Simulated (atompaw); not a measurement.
# Pseudopotential generation for Te: PAW (atompaw), PBE

Do these settings give a usable potential? It is generated, then checked for scattering, ghosts and hardness.

Method: atompaw 4.2.0.5, PBE, scalar-relativistic.

**1. The atom and the settings**

Typed settings, in words:

- element: tellurium (Te, Z = 52)
- type: PAW
- frozen core: [Kr]
- valence charge: 16
- reference configuration: 4d10 5s2 5p4
- partial waves: 5s (bound): rc 1.60 bohr; 5s channel at 0.8 Ry: rc 1.60 bohr; 5p (bound): rc 1.60 bohr; 5p channel at 0.25 Ry: rc 1.60 bohr; 4d (bound): rc 1.60 bohr; 4d channel at -2.55 Ry: rc 1.60 bohr
- local potential: ultrasoft scheme with l = 3 at 0.5 Ry, radius 1.45 bohr
- core correction: smooth core density matched at 1.35 bohr
- augmentation charge: sinc compensation charge, radius 1.55 bohr; PAW radius 1.60 bohr; waves and projectors: custom polynom vanderbiltortho

The outer shells as boxes (Hund's rule for the drawing; the calculation is spin-unpolarised):

```
[Kr] core
4d [↑↓][↑↓][↑↓][↑↓][↑↓]
5s [↑↓]
5p [↑↓][↑ ][↑ ]
```

The nodes and maxima of the atom's own shells, from an earlier all-electron run, set the scale for the radii.

All-electron outer shells of the reference configuration (PBE, scalar-relativistic, ld1.x):

```
shell  level (eV)  outermost node (bohr)  outermost maximum (bohr)
   4s     -164.39                   0.38                      0.70
   4p     -114.41                   0.38                      0.74
   4d      -41.65                   0.36                      0.81
   5s      -15.11                   0.91                      1.80
   5p       -5.95                   1.00                      2.17
```

**2. Generating the potential**

Contents of Te.input:

```
Te 52
GGA-PBE scalarrelativistic loggrid 1500 logderivrange -5 5 251
5 5 4 0 0 0
5 1 4
0 0 0
c
c
c
c
v
c
c
c
v
c
v
2
1.60 1.55 1.45 1.35
y
0.8
n
y
0.25
n
y
-2.55
n
custom polynom vanderbiltortho sinc
3 0.5 ultrasoft
1.60
1.60
1.60
1.60
1.60
1.60
PWSCFOUT
UPFDX 0.0125d0 UPFXMIN -7.d0 UPFZMESH 52.d0
END
```

Launch:

```sh
$ atompaw < Te.input > Te.log
```

Output in the file Te (summary file):

```text
 Completed calculations for Te (AE)

 Exchange-correlation type: GGA, Perdew-Burke-Ernzerhof

 Radial integration grid is logarithmic 
 r0 =   1.6774151E-04 h =   8.7225585E-03   n =      1500 rmax =   8.0000000E+01

 Scalar relativistic calculation

 AEatom converged in  34 iterations
   nz     =  52.00
   delta  =       2.781728838986E-15

 All Electron Orbital energies:         
  n  l      occupancy      energy
  1  0      2.0000000E+00 -2.3247109E+03
  2  0      2.0000000E+00 -3.5649339E+02
  3  0      2.0000000E+00 -7.0943618E+01
  4  0      2.0000000E+00 -1.2082281E+01
  5  0      2.0000000E+00 -1.1104622E+00
  2  1      6.0000000E+00 -3.2001236E+02
  3  1      6.0000000E+00 -5.9086363E+01
  4  1      6.0000000E+00 -8.4089131E+00
  5  1      4.0000000E+00 -4.3755969E-01
  3  2      1.0000000E+01 -4.1163048E+01
  4  2      1.0000000E+01 -3.0614359E+00

 Total energy
   Total                    :   -13588.96329560059894

 ---
 Completed calculations for Te (SC)

 Exchange-correlation type: GGA, Perdew-Burke-Ernzerhof

 Radial integration grid is logarithmic 
 r0 =   1.6774151E-04 h =   8.7225585E-03   n =      1500 rmax =   8.0000000E+01

 Scalar relativistic calculation

 SCatom converged in   4 iterations
   nz     =  52.00
   delta  =       1.618108183767E-16

 Valence Electron Orbital energies:         
  n  l      occupancy      energy
   5  0      2.0000000E+00 -1.1104622E+00
   5  1      4.0000000E+00 -4.3755969E-01
   4  2      1.0000000E+01 -3.0614359E+00

 Total energy
   Total                    :   -13588.96329556956880
   Valence                  :     -511.97401109891973

 PAW parameters: 
       lmax =            2
         rc =    1.6067574612453746     
        irc =         1052
   rc_shape =    1.5516582664203495     
    rc_vloc =    1.4597416861680121     
    rc_core =    1.3613416489803940     
   Vloc: Non norm-conserving form with l= 3;e=   5.0000E-01
   Projector type: polynomial pseudization + Vanderbilt ortho.
   Sinc^2 compensation charge shape zeroed at   1.5517E+00

 Number of basis functions     6
 No.   n  nodes  l      Energy         Cp coeff         Occ
  1    5    4    0   -0.1110462E+01  0.2561242E+02  0.2000000E+01
  2  999    5    0    0.8000000E+00  0.9201383E+01  0.0000000E+00
  3    5    3    1   -0.4375597E+00  0.5027562E+03  0.4000000E+01
  4  999    4    1    0.2500000E+00  0.1283673E+03  0.0000000E+00
  5    4    1    2   -0.3061436E+01 -0.2409097E+02  0.1000000E+02
  6  999    2    2   -0.2550000E+01 -0.7783511E+00  0.0000000E+00

 Eigenvalues of overlap operator (in the basis of projectors):
    1        1.34733947E-01
    2        6.11147253E+00
    3        1.76834116E+01
    4        2.82334605E+02
    5        5.12154132E+03
    6        1.55376756E+04

 Orbital leakage outside PAW augmentation regions
   orb  is_core?  %out_of_sphere
   1 0    T           0.00
   2 0    T          -0.00
   3 0    T           0.00
   4 0    T           0.52
   5 0    F          74.61
   2 1    T           0.00
   3 1    T           0.00
   4 1    T           1.35
   5 1    F          88.62
   3 2    T           0.00
   4 2    F           6.91

 Summary of PAW energies
   Total valence energy     :   -511.97403979125164
   Smooth energy            :     67.11881205173114
   One center               :   -579.09285184298278
   Smooth kinetic           :     49.75791143465535
   Vloc energy              :    -14.12952007083693
   Smooth exch-corr         :    -17.18706970027015
   One-center xc            :   -333.84480614790368
```

Wall time 4.2 s (1 thread of Intel Xeon Platinum 8375C at 2.90GHz, shared host).

All-electron and pseudo partial waves u(r) = r·R(r), from the program's wave files:

| r (bohr) | 5s AE | 5s PS |
| --- | --- | --- |
| 0.062 | -0.1499 | -0.0462 |
| 0.123 | -0.0627 | -0.0895 |
| 0.185 | 0.1848 | -0.1291 |
| 0.246 | 0.2614 | -0.1617 |
| 0.308 | 0.1681 | -0.1867 |
| 0.369 | -0.0026 | -0.2018 |
| 0.431 | -0.1780 | -0.2063 |
| 0.492 | -0.3089 | -0.1995 |
| 0.554 | -0.3835 | -0.1806 |
| 0.615 | -0.3995 | -0.1504 |
| 0.677 | -0.3667 | -0.1086 |
| 0.738 | -0.2982 | -0.0573 |
| 0.800 | -0.2038 | 0.0037 |
| 0.862 | -0.0952 | 0.0722 |
| 0.923 | 0.0171 | 0.1448 |
| 0.985 | 0.1306 | 0.2218 |
| 1.046 | 0.2372 | 0.2987 |
| 1.108 | 0.3375 | 0.3759 |
| 1.169 | 0.4267 | 0.4488 |
| 1.231 | 0.5067 | 0.5180 |
| 1.292 | 0.5747 | 0.5798 |
| 1.354 | 0.6331 | 0.6350 |
| 1.415 | 0.6806 | 0.6811 |
| 1.477 | 0.7194 | 0.7195 |
| 1.538 | 0.7490 | 0.7490 |
| 1.600 | 0.7712 | 0.7712 |

**3. Logarithmic derivatives**

Taken from the files of the generation run. The phase is arctan(r·u′/u) with u = r·R, unwrapped, with energies in Ry. A pole is an energy at which the radial function vanishes at the test radius. The pseudo phase is shifted by a multiple of π to meet the all-electron one at the reference energy. Levels narrower than the energy grid can be missing from the poles. The last column is the largest difference on the grid between −1 and +1 Ry.

```tsv
channel	radius (bohr)	reference (Ry)	poles AE	poles PS	window around the reference with phases within 0.05 rad (Ry)	largest difference near zero (rad)
s	1.61	-1.11	none	none	the whole range	0.000
p	1.61	-0.44	none	none	the whole range	0.000
d	1.61	-3.06	-2.16	-2.16	the whole range	0.000
```

Phases (rad) along the scan:

| E (Ry) | d AE | d PS | s AE | s PS |
| --- | --- | --- | --- | --- |
| -5.00 | 1.122 | 1.122 | 1.219 | 1.218 |
| -4.52 | 1.002 | 1.002 | 1.190 | 1.189 |
| -4.04 | 0.709 | 0.709 | 1.155 | 1.155 |
| -3.56 | -0.235 | -0.235 | 1.113 | 1.112 |
| -3.08 | -1.166 | -1.166 | 1.058 | 1.058 |
| -2.60 | -1.456 | -1.456 | 0.987 | 0.987 |
| -2.12 | -1.579 | -1.579 | 0.891 | 0.891 |
| -1.64 | -1.649 | -1.649 | 0.756 | 0.756 |
| -1.16 | -1.698 | -1.698 | 0.561 | 0.561 |
| -0.68 | -1.736 | -1.736 | 0.283 | 0.283 |
| -0.20 | -1.770 | -1.770 | -0.074 | -0.074 |
| 0.28 | -1.802 | -1.802 | -0.440 | -0.440 |
| 0.76 | -1.835 | -1.835 | -0.736 | -0.736 |
| 1.24 | -1.871 | -1.870 | -0.947 | -0.947 |
| 1.72 | -1.911 | -1.910 | -1.092 | -1.092 |
| 2.20 | -1.958 | -1.956 | -1.196 | -1.196 |
| 2.68 | -2.016 | -2.013 | -1.271 | -1.272 |
| 3.16 | -2.090 | -2.086 | -1.329 | -1.329 |
| 3.64 | -2.190 | -2.182 | -1.375 | -1.375 |
| 4.12 | -2.331 | -2.317 | -1.411 | -1.412 |
| 4.60 | -2.535 | -2.510 | -1.442 | -1.443 |

**4. Cutoff and ghost test in a Bessel basis**

This step uses the generator's waves and projectors in a separate script. Basis: spherical Bessel functions vanishing at 20 bohr, q² up to the cutoff; potential fixed at the reference.

All-electron valence levels (Ry): 5s -1.1105, 5p -0.4376, 4d -3.0614. The lowest levels of each channel (Ry) by cutoff; the last column sums, over occupied levels, occupation times the distance from the level at 400 Ry. A positive value at high cutoff is not a bound level.

| cutoff (Ry) | s #1 | s #2 | p #1 | p #2 | d #1 | f #1 | Σ f·Δε (mRy) |
| --- | --- | --- | --- | --- | --- | --- | --- |
| 8 | -7.0824 | -0.7160 | -1.3484 | -0.0184 | -0.1823 | 0.1126 | 31256.8 |
| 12 | -10.7534 | -1.0086 | -2.6803 | -0.1577 | -0.8884 | 0.1126 | 23053.4 |
| 18 | -13.2591 | -1.1036 | -6.2486 | -0.3940 | -2.2822 | 0.1126 | 7980.7 |
| 30 | -13.9921 | -1.1097 | -8.2851 | -0.4370 | -3.0209 | 0.1126 | 409.4 |
| 40 | -14.0972 | -1.1102 | -8.4370 | -0.4371 | -3.0574 | 0.1126 | 43.1 |
| 50 | -14.1334 | -1.1104 | -8.4726 | -0.4374 | -3.0585 | 0.1126 | 30.6 |
| 60 | -14.1495 | -1.1104 | -8.4834 | -0.4375 | -3.0604 | 0.1126 | 10.6 |
| 70 | -14.1573 | -1.1104 | -8.4892 | -0.4375 | -3.0612 | 0.1126 | 3.1 |
| 90 | -14.1604 | -1.1104 | -8.4930 | -0.4375 | -3.0612 | 0.1126 | 2.0 |
| 110 | -14.1605 | -1.1105 | -8.4935 | -0.4375 | -3.0614 | 0.1126 | 0.5 |
| 140 | -14.1605 | -1.1105 | -8.4935 | -0.4375 | -3.0614 | 0.1126 | 0.2 |
| 400 | -14.1605 | -1.1105 | -8.4935 | -0.4375 | -3.0614 | 0.1126 | 0.0 |

The sum stays within 10 mRy from 70 Ry and within 1 mRy from 110 Ry. The sum leaves out empty levels, which can need more. Ghost test: ghost states, bound below the all-electron valence or empty levels of the same l: s at -192.7 eV, p at -115.6 eV.

**5. What came out**

```
                                                quantity                             value
               cutoffs for 10 and 1 mRy, occupied levels                  70 Ry and 110 Ry
                                            bound ghosts  s at -192.66 eV, p at -115.56 eV
largest phase difference near zero energy, channels read                         0.000 rad
         lowest eigenvalue of the overlap (Bessel basis)                         0.385 (s)
        share of valence orbitals outside the PAW sphere          5s 75 %, 5p 89 %, 4d 7 %
                                                UPF file                           written
```

It has a bound ghost (s, p), a state that the atom doesn't have, and that rules the file out. Close by lies the frozen 4p level (-114.4 eV). By its cutoff, 70 Ry for the looser tolerance, it is of middling hardness. The slowest occupied level is 4d: taken alone it needs 70 Ry to come within 1 mRy, against 30 Ry for 5p. Near zero energy the phases of the channels with partial waves agree within 0.001 rad. All of this concerns the isolated atom, not yet a solid.
